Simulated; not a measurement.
# Cs3Cl2: one candidate structure, part 2 of 3

Aim: relax Cs3Cl2 from this start, Ga3Ni2 type (P-3m1, No. 164), and see where it ends.

DFT PBE, scalar-relativistic, plane waves, PAW.

## (3) Rough relaxation on the coarse mesh

Input file input.yaml:

```yaml
crystal:
  lattice:
    - [5.5699001378, 0.0, 0.0]
    - [-2.7849500689, 4.8236750158, 0.0]
    - [0.0, 0.0, 6.7251407595]
  atoms:
    - { symbol: Cs, position: [0.0, 0.0, 0.0] }
    - { symbol: Cs, position: [0.3333333333, 0.6666666667, 0.625] }
    - { symbol: Cs, position: [0.6666666667, 0.3333333333, 0.375] }
    - { symbol: Cl, position: [0.3333333333, 0.6666666667, 0.138] }
    - { symbol: Cl, position: [0.6666666667, 0.3333333333, 0.862] }
basis:
  ecutwfc: 420
kpoints:
  mp_grid: { grid: [6, 6, 4] }
hamiltonian:
  xc: pbe
scf:
  occupations: { method: gaussian, width: 0.1 }
  lower_state_search: "off"
output:
  forces: true
  stress: true
  eigenvalues: true
relax:
  adjacent_minimum: "off"
  f_tol: 0.04
  max_steps: 70
  cell: { stress_tol: 0.4 }
```

Launch:

```bash
> dft run input.yaml --threads 1 --pin off --max-ram 2560MiB --backend cpu --events-out ev --progress --plain --runs-dir out
```

What it wrote:

```text
Warning: RAYON_NUM_THREADS=1 ignored (pool sized by the plan → 1); use --threads N
Engine: dft, aarch64-unknown-linux-gnu
Pseudopotentials: kind: paw
Pseudopotential: Cs, paw, valence charge 9, recommended cutoff 420 eV (normal), Cs.paw
Pseudopotential: Cl, paw, valence charge 7, recommended cutoff 420 eV (normal), Cl.paw
Functional definition: PBE
  parameter kappa = 0.804
  parameter beta = 0.06672455060314922
  exchange = pbe_x(kappa = kappa, mu = beta*pi^2/3)
  correlation = pbe_c(beta = beta)
Crystal: 5 atoms, lattice volume = 180.687 Å³
Basis set: ecut = 420 eV, 3551 PW (Γ), exchange–correlation on 80×80×90 points (8 copies of the dense FFT grid, shifted against one another)
Bands: 26, of which v1, the nominal top of the filled ones, is band 21 counted from 1 (20 counted from 0)
Symmetry: 12 space group operations
Space group: P-3m1 (ITA 164), of the structure as read, at distance tolerance 5.7e-5 Å
k-points: 24 of 144
Non-local potential: Cs, projectors of the file, l = 0: 3, l = 1: 2, l = 2: 2, l = 3: 2
Non-local potential: Cl, projectors of the file, l = 0: 2, l = 1: 2, l = 2: 2
PAW form: soft (Blöchl's): semilocal exchange-correlation on the pseudo side does not see the compensation charge
PAW one-centre angular grid: Cs, 194 points (default); XC on 64 Gauss nodes
PAW one-centre angular grid: Cl, 110 points (default); XC on 64 Gauss nodes
Initial density: superposition of atomic densities (neutral atoms: chi_scale 0, normalization atom), corrected by the library's trained network
Initial wavefunctions: pseudopotential atomic-orbital guess
Functional: x = pbe(κ = 0.804, μ = 0.2195149727645171), c = pbe(β = 0.06672455060314922)
SCF iter   1: F=—  HF=-19177.798709 eV  |F-HF|=—  |Δ(HF+E_count)|=         —  Δρ=3.11e-3  dr2=6.17e-2  ethr=1.77e-3  ⟨swp⟩=10.5  Hψ=3582  notcnv=0
preconditioner: auto → Kerker (q_TF=auto, 2.131 Å⁻¹)  [metal: Δε(μ)=0.013 eV  Ē_g=10.053 eV  σ=0.100 eV  W_gap=0.07  n_scr=22 (ndim 8)  ℏωp=15.4 eV  f_vac=0.000  D(μ)=3.95/eV (n_scr^D=22)]
SCF iter   2: F=—  HF=-19177.788310 eV  |F-HF|=—  |Δ(HF+E_count)|=   1.04e-2  Δρ=1.68e-3  dr2=2.73e-2  ethr=1.51e-4  ⟨swp⟩=1.2  Hψ=856  notcnv=0  defer=1
SCF iter   3: F=—  HF=-19177.781790 eV  |F-HF|=—  |Δ(HF+E_count)|=   6.52e-3  Δρ=7.24e-4  dr2=5.99e-3  ethr=6.67e-5  ⟨swp⟩=2.0  Hψ=780  notcnv=0  defer=1
SCF iter   4: F=—  HF=-19177.780286 eV  |F-HF|=—  |Δ(HF+E_count)|=   1.50e-3  Δρ=3.11e-4  dr2=5.76e-4  ethr=1.46e-5  ⟨swp⟩=2.4  Hψ=1076  notcnv=0  defer=1
SCF iter   5: F=—  HF=-19177.780202 eV  |F-HF|=—  |Δ(HF+E_count)|=   8.37e-5  Δρ=1.17e-4  dr2=8.95e-5  ethr=1.41e-6  ⟨swp⟩=2.5  Hψ=1068  notcnv=0  defer=4
SCF iter   6: F=—  HF=-19177.780177 eV  |F-HF|=—  |Δ(HF+E_count)|=   2.49e-5  Δρ=4.34e-5  dr2=9.18e-6  ethr=2.18e-7  ⟨swp⟩=2.2  Hψ=947  notcnv=0  defer=9
SCF iter   7: F=—  HF=-19177.780177 eV  |F-HF|=—  |Δ(HF+E_count)|=   8.32e-8  Δρ=1.22e-5  dr2=5.48e-7  ethr=2.24e-8  ⟨swp⟩=2.4  Hψ=1110  notcnv=0  defer=9
SCF iter   8: F=-19177.780177 eV  HF=-19177.780177 eV  |F-HF|=8.03e-9  |Δ(HF+E_count)|=   2.54e-7  Δρ=3.27e-6  dr2=4.37e-8  ethr=2.44e-10  ⟨swp⟩=11.1  Hψ=3159  notcnv=0
SCF 1 converged in 8 iterations: F = -19177.780177 eV  dr2 = 4.37e-8
relax step   1: F+E_penalty+E_count = -19177.78017736 eV  Δ(F+E_penalty+E_count) = +0.000e0 eV  max|allowed force component| = 5.825e-1 eV/Å  Δτ_max = 0.0000 Å  P = +4.015 GPa  Ω = 180.687 Å³  (8 SCF iters, dr2 threshold 1.00e-7 eV, accepted)
Crystal: 5 atoms, lattice volume = 203.160 Å³
Basis set: ecut = 420 eV, 3995 PW (Γ), exchange–correlation on 80×80×90 points (8 copies of the dense FFT grid, shifted against one another)
Initial density: handed on by an earlier stage of this run
Initial wavefunctions: those handed on with the density
iter 1 solved again at ethr=1.19e-3 eV; its pass at ethr=3.10e-3 eV (dr2=4.88e-1 eV) is discarded
SCF iter   1: F=—  HF=-19178.493535 eV  |F-HF|=—  |Δ(HF+E_count)|=         —  Δρ=8.52e-3  dr2=4.88e-1  ethr=1.19e-3  ⟨swp⟩=1.0  Hψ=4313  notcnv=0
preconditioner: auto → Kerker (q_TF=auto, 2.090 Å⁻¹)  [metal: Δε(μ)=0.059 eV  Ē_g=10.046 eV  σ=0.100 eV  W_gap=0.32  n_scr=22 (ndim 8)  ℏωp=14.5 eV  f_vac=0.000  D(μ)=3.73/eV (n_scr^D=22)]
SCF iter   2: F=—  HF=-19178.405424 eV  |F-HF|=—  |Δ(HF+E_count)|=   8.81e-2  Δρ=4.72e-3  dr2=2.17e-1  ethr=1.19e-3  ⟨swp⟩=1.0  Hψ=624  notcnv=0
SCF iter   3: F=—  HF=-19178.344668 eV  |F-HF|=—  |Δ(HF+E_count)|=   6.08e-2  Δρ=1.48e-3  dr2=2.56e-2  ethr=5.28e-4  ⟨swp⟩=2.8  Hψ=1141  notcnv=0
SCF iter   4: F=—  HF=-19178.338705 eV  |F-HF|=—  |Δ(HF+E_count)|=   5.96e-3  Δρ=6.72e-4  dr2=5.21e-3  ethr=6.25e-5  ⟨swp⟩=2.2  Hψ=954  notcnv=0
SCF iter   5: F=—  HF=-19178.337710 eV  |F-HF|=—  |Δ(HF+E_count)|=   9.96e-4  Δρ=3.22e-4  dr2=4.63e-4  ethr=1.27e-5  ⟨swp⟩=2.4  Hψ=1066  notcnv=0  defer=1
SCF iter   6: F=—  HF=-19178.337680 eV  |F-HF|=—  |Δ(HF+E_count)|=   2.96e-5  Δρ=9.91e-5  dr2=5.28e-5  ethr=1.13e-6  ⟨swp⟩=2.6  Hψ=1006  notcnv=0  defer=1
SCF iter   7: F=—  HF=-19178.337684 eV  |F-HF|=—  |Δ(HF+E_count)|=   3.78e-6  Δρ=3.17e-5  dr2=3.52e-6  ethr=1.29e-7  ⟨swp⟩=2.1  Hψ=987  notcnv=0  defer=1
SCF iter   8: F=-19178.337686 eV  HF=-19178.337686 eV  |F-HF|=1.71e-7  |Δ(HF+E_count)|=   1.88e-6  Δρ=8.21e-6  dr2=2.38e-7  ethr=1.22e-9  ⟨swp⟩=12.0  Hψ=3518  notcnv=0
SCF 2 converged in 8 iterations: F = -19178.337686 eV  dr2 = 2.38e-7
relax step   2: F+E_penalty+E_count = -19178.33768600 eV  Δ(F+E_penalty+E_count) = -5.575e-1 eV  max|allowed force component| = 1.998e-1 eV/Å  Δτ_max = 0.1770 Å  P = +1.604 GPa  Ω = 203.160 Å³  energy of the carried Pulay correction = -1.239e-4 eV  (8 SCF iters, dr2 threshold 5.00e-7 eV, accepted)
Crystal: 5 atoms, lattice volume = 229.863 Å³
Basis set: ecut = 420 eV, 4469 PW (Γ), exchange–correlation on 80×80×90 points (8 copies of the dense FFT grid, shifted against one another)
iter 1 solved again at ethr=3.43e-4 eV; its pass at ethr=3.10e-3 eV (dr2=1.41e-1 eV) is discarded
SCF iter   1: F=—  HF=-19178.545609 eV  |F-HF|=—  |Δ(HF+E_count)|=         —  Δρ=3.99e-3  dr2=1.41e-1  ethr=3.43e-4  ⟨swp⟩=1.0  Hψ=4256  notcnv=0
preconditioner: auto → Kerker (q_TF=auto, 2.047 Å⁻¹)  [metal: Δε(μ)=0.032 eV  Ē_g=9.879 eV  σ=0.100 eV  W_gap=0.18  n_scr=22 (ndim 8)  ℏωp=13.6 eV  f_vac=0.000  D(μ)=2.99/eV (n_scr^D=20)]
SCF iter   2: F=—  HF=-19178.519647 eV  |F-HF|=—  |Δ(HF+E_count)|=   2.60e-2  Δρ=2.25e-3  dr2=6.57e-2  ethr=3.43e-4  ⟨swp⟩=1.0  Hψ=624  notcnv=0
SCF iter   3: F=—  HF=-19178.499414 eV  |F-HF|=—  |Δ(HF+E_count)|=   2.02e-2  Δρ=8.75e-4  dr2=1.27e-2  ethr=1.60e-4  ⟨swp⟩=2.0  Hψ=779  notcnv=0
SCF iter   4: F=—  HF=-19178.495958 eV  |F-HF|=—  |Δ(HF+E_count)|=   3.46e-3  Δρ=4.37e-4  dr2=1.64e-3  ethr=3.10e-5  ⟨swp⟩=2.5  Hψ=1175  notcnv=0  defer=4
SCF iter   5: F=—  HF=-19178.495941 eV  |F-HF|=—  |Δ(HF+E_count)|=   1.74e-5  Δρ=1.63e-4  dr2=1.94e-4  ethr=4.01e-6  ⟨swp⟩=2.2  Hψ=853  notcnv=0  defer=4
SCF iter   6: F=—  HF=-19178.495935 eV  |F-HF|=—  |Δ(HF+E_count)|=   6.08e-6  Δρ=6.71e-5  dr2=3.72e-5  ethr=4.73e-7  ⟨swp⟩=2.3  Hψ=1002  notcnv=0  defer=4
SCF iter   7: F=—  HF=-19178.495930 eV  |F-HF|=—  |Δ(HF+E_count)|=   4.78e-6  Δρ=2.02e-5  dr2=2.38e-6  ethr=9.07e-8  ⟨swp⟩=2.1  Hψ=941  notcnv=0  defer=4
SCF iter   8: F=-19178.495931 eV  HF=-19178.495931 eV  |F-HF|=2.13e-8  |Δ(HF+E_count)|=   1.16e-6  Δρ=5.78e-6  dr2=2.21e-7  ethr=1.22e-9  ⟨swp⟩=11.9  Hψ=3381  notcnv=0
SCF 3 converged in 8 iterations: F = -19178.495931 eV  dr2 = 2.21e-7
relax step   3: F+E_penalty+E_count = -19178.49593142 eV  Δ(F+E_penalty+E_count) = -1.582e-1 eV  max|allowed force component| = 1.376e-1 eV/Å  Δτ_max = 0.0548 Å  P = +0.155 GPa  Ω = 229.863 Å³  energy of the carried Pulay correction = -2.536e-4 eV  (8 SCF iters, dr2 threshold 5.00e-7 eV, accepted)
Crystal: 5 atoms, lattice volume = 234.048 Å³
Basis set: ecut = 420 eV, 4553 PW (Γ), exchange–correlation on 80×80×90 points (8 copies of the dense FFT grid, shifted against one another)
iter 1 solved again at ethr=1.86e-4 eV; its pass at ethr=3.10e-3 eV (dr2=7.63e-2 eV) is discarded
SCF iter   1: F=—  HF=-19178.543664 eV  |F-HF|=—  |Δ(HF+E_count)|=         —  Δρ=3.62e-3  dr2=7.62e-2  ethr=1.86e-4  ⟨swp⟩=1.2  Hψ=3841  notcnv=0
preconditioner: auto → Kerker (q_TF=auto, 2.041 Å⁻¹)  [metal: Δε(μ)=0.022 eV  Ē_g=9.804 eV  σ=0.100 eV  W_gap=0.12  n_scr=22 (ndim 8)  ℏωp=13.5 eV  f_vac=0.000  D(μ)=3.09/eV (n_scr^D=20)]
SCF iter   2: F=—  HF=-19178.528663 eV  |F-HF|=—  |Δ(HF+E_count)|=   1.50e-2  Δρ=1.82e-3  dr2=2.76e-2  ethr=1.86e-4  ⟨swp⟩=2.1  Hψ=732  notcnv=0
SCF iter   3: F=—  HF=-19178.520912 eV  |F-HF|=—  |Δ(HF+E_count)|=   7.75e-3  Δρ=4.14e-4  dr2=2.87e-3  ethr=6.74e-5  ⟨swp⟩=2.4  Hψ=945  notcnv=0
SCF iter   4: F=—  HF=-19178.520239 eV  |F-HF|=—  |Δ(HF+E_count)|=   6.73e-4  Δρ=2.06e-4  dr2=5.85e-4  ethr=7.00e-6  ⟨swp⟩=2.6  Hψ=1045  notcnv=0
SCF iter   5: F=—  HF=-19178.520159 eV  |F-HF|=—  |Δ(HF+E_count)|=   8.00e-5  Δρ=8.07e-5  dr2=5.03e-5  ethr=1.43e-6  ⟨swp⟩=2.7  Hψ=1083  notcnv=0
SCF iter   6: F=—  HF=-19178.520225 eV  |F-HF|=—  |Δ(HF+E_count)|=   6.62e-5  Δρ=3.14e-5  dr2=7.23e-6  ethr=1.23e-7  ⟨swp⟩=2.5  Hψ=1117  notcnv=0
SCF iter   7: F=-19178.520225 eV  HF=-19178.520225 eV  |F-HF|=4.28e-7  |Δ(HF+E_count)|=   2.52e-7  Δρ=8.87e-6  dr2=2.84e-7  ethr=1.22e-9  ⟨swp⟩=7.3  Hψ=3773  notcnv=0
SCF 4 converged in 7 iterations: F = -19178.520225 eV  dr2 = 2.84e-7
relax step   4: F+E_penalty+E_count = -19178.52022549 eV  Δ(F+E_penalty+E_count) = -2.429e-2 eV  max|allowed force component| = 4.464e-2 eV/Å  Δτ_max = 0.0774 Å  P = +0.038 GPa  Ω = 234.048 Å³  energy of the carried Pulay correction = -2.724e-4 eV  (7 SCF iters, dr2 threshold 5.00e-7 eV, accepted)
Crystal: 5 atoms, lattice volume = 235.550 Å³
Basis set: ecut = 420 eV, 4589 PW (Γ), exchange–correlation on 80×80×90 points (8 copies of the dense FFT grid, shifted against one another)
iter 1 solved again at ethr=1.96e-5 eV; its pass at ethr=3.10e-3 eV (dr2=8.03e-3 eV) is discarded
SCF iter   1: F=—  HF=-19178.525362 eV  |F-HF|=—  |Δ(HF+E_count)|=         —  Δρ=1.19e-3  dr2=9.69e-3  ethr=1.96e-5  ⟨swp⟩=2.7  Hψ=3791  notcnv=0
preconditioner: auto → Kerker (q_TF=auto, 2.039 Å⁻¹)  [metal: Δε(μ)=0.019 eV  Ē_g=9.789 eV  σ=0.100 eV  W_gap=0.11  n_scr=22 (ndim 8)  ℏωp=13.5 eV  f_vac=0.000  D(μ)=3.11/eV (n_scr^D=20)]
SCF iter   2: F=—  HF=-19178.523559 eV  |F-HF|=—  |Δ(HF+E_count)|=   1.80e-3  Δρ=6.09e-4  dr2=3.66e-3  ethr=1.96e-5  ⟨swp⟩=2.2  Hψ=746  notcnv=0
SCF iter   3: F=—  HF=-19178.522490 eV  |F-HF|=—  |Δ(HF+E_count)|=   1.07e-3  Δρ=1.51e-4  dr2=4.63e-4  ethr=8.92e-6  ⟨swp⟩=2.3  Hψ=929  notcnv=0
SCF iter   4: F=—  HF=-19178.522373 eV  |F-HF|=—  |Δ(HF+E_count)|=   1.17e-4  Δρ=8.62e-5  dr2=7.76e-5  ethr=1.13e-6  ⟨swp⟩=2.5  Hψ=980  notcnv=0
SCF iter   5: F=—  HF=-19178.522400 eV  |F-HF|=—  |Δ(HF+E_count)|=   2.70e-5  Δρ=3.34e-5  dr2=8.16e-6  ethr=1.89e-7  ⟨swp⟩=2.8  Hψ=1059  notcnv=0
SCF iter   6: F=—  HF=-19178.522400 eV  |F-HF|=—  |Δ(HF+E_count)|=   2.67e-7  Δρ=1.45e-5  dr2=1.38e-6  ethr=1.99e-8  ⟨swp⟩=2.9  Hψ=1069  notcnv=0
SCF iter   7: F=-19178.522400 eV  HF=-19178.522400 eV  |F-HF|=8.80e-8  |Δ(HF+E_count)|=   4.04e-8  Δρ=4.18e-6  dr2=6.17e-8  ethr=3.04e-10  ⟨swp⟩=6.0  Hψ=3532  notcnv=0
SCF 5 converged in 7 iterations: F = -19178.522400 eV  dr2 = 6.17e-8
relax step   5: F+E_penalty+E_count = -19178.52240031 eV  Δ(F+E_penalty+E_count) = -2.175e-3 eV  max|allowed force component| = 2.037e-3 eV/Å  Δτ_max = 0.0350 Å  P = +0.006 GPa  Ω = 235.550 Å³  energy of the carried Pulay correction = -2.791e-4 eV  (7 SCF iters, dr2 threshold 1.25e-7 eV, accepted)
Basis set: ecut = 420 eV, 4589 PW (Γ), exchange–correlation on 90×90×96 points (8 copies of the dense FFT grid, shifted against one another)
Initial wavefunctions: pseudopotential atomic-orbital guess (no wavefunctions were taken with the density)
iter 1 solved again at ethr=1.02e-7 eV; its pass at ethr=3.10e-3 eV (dr2=4.19e-5 eV) is discarded
SCF iter   1: F=—  HF=-19178.525485 eV  |F-HF|=—  |Δ(HF+E_count)|=         —  Δρ=1.83e-4  dr2=9.40e-6  ethr=1.02e-7  ⟨swp⟩=5.3  Hψ=5708  notcnv=0
preconditioner: auto → Kerker (q_TF=auto, 2.039 Å⁻¹)  [metal: Δε(μ)=0.020 eV  Ē_g=9.777 eV  σ=0.100 eV  W_gap=0.11  n_scr=22 (ndim 8)  ℏωp=13.5 eV  f_vac=0.000  D(μ)=3.12/eV (n_scr^D=20)]
SCF iter   2: F=—  HF=-19178.525763 eV  |F-HF|=—  |Δ(HF+E_count)|=   2.78e-4  Δρ=9.72e-5  dr2=2.66e-6  ethr=2.29e-8  ⟨swp⟩=2.5  Hψ=994  notcnv=0
SCF iter   3: F=—  HF=-19178.525938 eV  |F-HF|=—  |Δ(HF+E_count)|=   1.75e-4  Δρ=2.83e-6  dr2=1.25e-8  ethr=6.48e-9  ⟨swp⟩=2.0  Hψ=1048  notcnv=0
SCF iter   4: F=-19178.525938 eV  HF=-19178.525938 eV  |F-HF|=2.33e-10  |Δ(HF+E_count)|=   4.50e-8  Δρ=6.80e-7  dr2=2.70e-9  ethr=7.80e-12  ⟨swp⟩=4.7  Hψ=2294  notcnv=0
SCF 6 converged in 4 iterations: F = -19178.525938 eV  dr2 = 2.70e-9
relax step   6: F+E_penalty+E_count = -19178.52593795 eV  Δ(F+E_penalty+E_count) = -3.538e-3 eV  max|allowed force component| = 2.115e-3 eV/Å  Δτ_max = 0.0000 Å  P = +0.036 GPa  Ω = 235.550 Å³  stress off target by 4.35e-2 GPa  SCF on the basis re-selected at this cell (its energy is not comparable with the rows above)  (4 SCF iters)
basis re-selected at this cell: Δ(F+E_penalty+E_count) = -3.538e-3 eV, ΔP = +0.031 GPa vs the last step (what re-selecting the basis moved, of the pressure what is left beyond the Pulay correction that the steps carried, after the strain that the cell walked since its last selection, with what the two solves' SCF thresholds leave and, on support functions, any second-order correction that the steps lacked; it is no measure of the basis error at this ecutwfc). The dense FFT grid was sized anew with the basis: this SCF ran on 45×45×48 points, the steps before it on 40×40×45, so part of this shift can come from that change (see relax.cell in the input reference). This SCF's stress stands 4.35e-2 GPa from its target on what of the cell is left free (relax.cell.stress_tol is 4.00e-1 GPa) and its largest allowed force component is 2.11e-3 eV/Å (relax.f_tol is 4.00e-2 eV/Å): within both
SCF converged after 4 iterations
Free energy (F): -19178.525938 eV
Harris-Foulkes:  -19178.525938 eV  (|F-HF|=2.33e-10)
Internal energy: -19178.510323 eV  (E = F + TS)
E sigma→0 (E₀):  -19178.518131 eV
Entropy (-TS):   -0.015615 eV (-3.123 meV/atom)
Fermi energy:    5.852706 eV
--- Per-component energies (eV) ---
  E_band       = -224.299983
  E_kinetic    = 748.847649
  E_local      = -1419.104751  (includes V_loc(G=0)·N_el)
  E_nonlocal   = 147.278457
  E_hartree    = 489.425236
  E_xc         = -737.933489
  E_vxc        = -624.304970  (∫ρ·V_xc dr)
  E_paw        = -16518.650000  (= ΣΔE_a)
  E_vpaw       = -55.866425  (= ΣTr[D̂ρ^β])
  E_aug_tail   = 0.000176  (compensation charges beyond the density's cutoff)
  E_ewald      = -1888.373601
  E_smearing   = -0.015615  (= −TS)
  E_closure    = 0.000000  (closes the sum)
  Σ components = -19178.525938   (vs F -19178.525938, Δ=0.00e0)
--- Forces (eV/Å), atoms counted from 1 ---
  atom   1  Cs     0.00000000     0.00000000     0.00000000
  atom   2  Cs    -0.00000000     0.00000000     0.00211471
  atom   3  Cs     0.00000000    -0.00000000    -0.00211471
  atom   4  Cl    -0.00000000     0.00000000     0.00042273
  atom   5  Cl     0.00000000    -0.00000000    -0.00042273
  max |Σ_I F_I| component: 2.31e-18 eV/Å
--- Stress (GPa, compression-positive) ---
        0.033004       0.000000       0.000000
        0.000000       0.033004      -0.000000
        0.000000      -0.000000       0.043484
  P = ⅓ Tr σ = 0.0365 GPa (0.365 kbar)
--- Band table (eV; the first three rows and the last of 24) ---
  k-point 0: bands = ["-18.2173", "-18.1066", "-18.0907", "-10.6905", "-10.6388", "-5.1384", "-5.1384", "-5.1032", "-5.0994", "-5.0832", "-5.0832", "-4.7729", "-4.7543", "-4.7543", "0.7515", "0.7515", "0.9575", "1.0930", "1.0930", "1.1989", "4.9198", "6.8455", "6.8455", "7.8506", "7.8506", "7.8596"]
  k-point 1: bands = ["-18.2102", "-18.1288", "-18.0751", "-10.7041", "-10.6383", "-5.1819", "-5.1819", "-5.1433", "-5.0032", "-5.0032", "-4.9719", "-4.7915", "-4.7915", "-4.7683", "0.7173", "0.7173", "0.7783", "1.0353", "1.1152", "1.1152", "5.2472", "7.0293", "7.0293", "7.3604", "7.8794", "7.8794"]
  k-point 2: bands = ["-18.2008", "-18.1457", "-18.0673", "-10.7163", "-10.6392", "-5.2030", "-5.2030", "-5.1426", "-4.8877", "-4.8877", "-4.8867", "-4.8867", "-4.8688", "-4.7778", "0.6081", "0.6871", "0.6871", "0.8808", "1.1336", "1.1336", "5.7990", "6.5908", "7.2761", "7.2761", "7.9730", "7.9730"]
  k-point 23: bands = ["-18.1739", "-18.1179", "-18.1179", "-10.6965", "-10.6965", "-5.3404", "-5.2362", "-5.2362", "-4.8678", "-4.8355", "-4.8355", "-4.8077", "-4.7966", "-4.7966", "0.7316", "0.7316", "0.7346", "1.0183", "1.0183", "1.2002", "6.3215", "7.3927", "7.6486", "7.6486", "8.2285", "8.2285"]
--- Relaxed structure (5 steps of the walk, 5 accepted, 1 SCFs on fresh bases) ---
  F+E_penalty+E_count = -19178.52593795 eV   max|allowed force component| = 2.115e-3 eV/Å   (the final SCF, on the basis selected at the relaxed cell)
  cell:  # Å, volume = 235.5496 Å³
    - [6.154577650393295, -1.138492573874572e-33, 7.118922905354258e-17]
    - [-3.0772888251966477, 5.330020594804534, -3.559461452677129e-17]
    - [8.595442900315514e-17, 6.567651779392973e-33, 7.18050958530644]
  atoms:
    - { symbol: Cs, position: [1.8352901679449624e-35, -2.927951450391041e-35, -8.254273511352493e-19] }
    - { symbol: Cs, position: [0.33333333333333337, 0.6666666666666667, 0.6761753539236612] }
    - { symbol: Cs, position: [0.6666666666666667, 0.33333333333333337, 0.323824646076339] }
    - { symbol: Cl, position: [0.33333333333333337, 0.6666666666666667, 0.1699816323545524] }
    - { symbol: Cl, position: [0.6666666666666667, 0.33333333333333337, 0.8300183676454478] }
```

It took 58 s on 1 thread of Arm Neoverse V1, shared host; peak memory 0.49 GiB.

The steps of the relaxation:

| step | energy from step 1 (eV/cell) | largest force component (eV/Å) | pressure (GPa) | volume (Å³) |
| --- | --- | --- | --- | --- |
| 1 | 0.0000 | 0.5825 | 4.02 | 180.69 |
| 2 | -0.5575 | 0.1998 | 1.60 | 203.16 |
| 3 | -0.7158 | 0.1376 | 0.15 | 229.86 |
| 4 | -0.7400 | 0.0446 | 0.04 | 234.05 |
| 5 | -0.7422 | 0.0020 | 0.01 | 235.55 |
| 6 | -0.7458 | 0.0021 | 0.04 | 235.55 |

Step 1 is the start. Step 6 repeats the geometry before it on a plane-wave basis chosen anew for that cell, so its energy need not be comparable with the rows above.

|  | before | after | change |
| --- | --- | --- | --- |
| a (Å) | 5.570 | 6.155 | +10.5 % |
| b (Å) | 5.570 | 6.155 | +10.5 % |
| c (Å) | 6.725 | 7.181 | +6.8 % |
| volume (Å³/atom) | 36.14 | 47.11 | +30.4 % |
| shortest distance (Å) | 3.275 | 3.546 | +8.3 % |
| space group (0.01 Å) | P-3m1 | P-3m1 | same |

The run keeps the 12 symmetry operations of the start, so it could not have lowered the symmetry.

[end of part 2 of 3]
